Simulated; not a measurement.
# Cu2Rh: one candidate structure

Where does Cu2Rh go from the start given, beta-cristobalite type (Fd-3m, No. 227)?

Method: DFT PBE, scalar-relativistic, plane waves, PAW.

**1. The starting structure**

Symmetry: Fd-3m, No. 227, cubic system. The conventional cell has a = 7.452 Å, b = 7.452 Å, c = 7.452 Å, α = 90.00°, β = 90.00°, γ = 90.00°. Cu (site symmetry -3m) is surrounded by 2 Rh at 1.61 Å. Rh (site symmetry -43m) is surrounded by 4 Cu at 1.61 Å.

Coordinates:

```
Cu Rh
1.0
     0.00000    3.72586    3.72586
     3.72586    0.00000    3.72586
     3.72586    3.72586    0.00000
Cu Rh
4 2
Cartesian
  4.6573 4.6573 4.6573
  4.6573 2.7944 2.7944
  2.7944 2.7944 4.6573
  2.7944 4.6573 2.7944
  3.7259 3.7259 3.7259
  5.5888 5.5888 5.5888
```

This is candidate A: beta-cristobalite type (Fd-3m, No. 227).

**2. Probe: one point at the start (candidate A)**

The input, input.yaml:

```yaml
crystal:
  lattice:
    - [0.0, 3.7258579601, 3.7258579601]
    - [3.7258579601, 0.0, 3.7258579601]
    - [3.7258579601, 3.7258579601, 0.0]
  atoms:
    - { symbol: Cu, position: [0.625, 0.625, 0.625] }
    - { symbol: Cu, position: [0.125, 0.625, 0.625] }
    - { symbol: Cu, position: [0.625, 0.625, 0.125] }
    - { symbol: Cu, position: [0.625, 0.125, 0.625] }
    - { symbol: Rh, position: [0.5, 0.5, 0.5] }
    - { symbol: Rh, position: [0.75, 0.75, 0.75] }
basis:
  ecutwfc: 420
kpoints:
  mp_grid: { grid: [4, 4, 4] }
hamiltonian:
  xc: pbe
scf:
  occupations: { method: gaussian, width: 0.1 }
  lower_state_search: "off"
output:
  forces: true
  stress: true
  eigenvalues: true
```

Command:

```
$ dft run input.yaml --threads 1 --pin off --max-ram 2560MiB --backend cpu --events-out ev --progress --plain --runs-dir out
```

Log, cut to the lines that bear on the results:

```text
[...]
SCF converged after 9 iterations
Free energy (F): -39228.961013 eV
[...]
E sigma→0 (E₀):  -39228.950819 eV
Entropy (-TS):   -0.020389 eV (-3.398 meV/atom)
Fermi energy:    13.095622 eV
[...]
--- Forces (eV/Å), atoms counted from 1 ---
  atom   1  Cu     0.00000000    -0.00000000    -0.00000000
  atom   2  Cu     0.00000000    -0.00000000     0.00000000
  atom   3  Cu     0.00000000    -0.00000000    -0.00000000
  atom   4  Cu     0.00000000    -0.00000000    -0.00000000
  atom   5  Rh     0.00000000    -0.00000000    -0.00000000
  atom   6  Rh     0.00000000    -0.00000000     0.00000000
[...]
--- Stress (GPa, compression-positive) ---
      273.433156       0.000000      -0.000000
        0.000000     273.433156       0.000000
       -0.000000       0.000000     273.433156
  P = ⅓ Tr σ = 273.4332 GPa (2734.332 kbar)
--- Band table (eV; the first three rows and the last of 8) ---
[...]
```

It took 7.1 s on 1 thread of Intel Xeon Platinum 8259CL at 2.50GHz (Skylake/Cascade Lake), shared host; peak memory 0.44 GiB.

The probe gives pressure 273.4 GPa, largest force 0.00 eV/Å, gap on this mesh none (metal). Stress or forces are large, so a loose relaxation on a coarse mesh comes first.

[end of part 1 of 4]
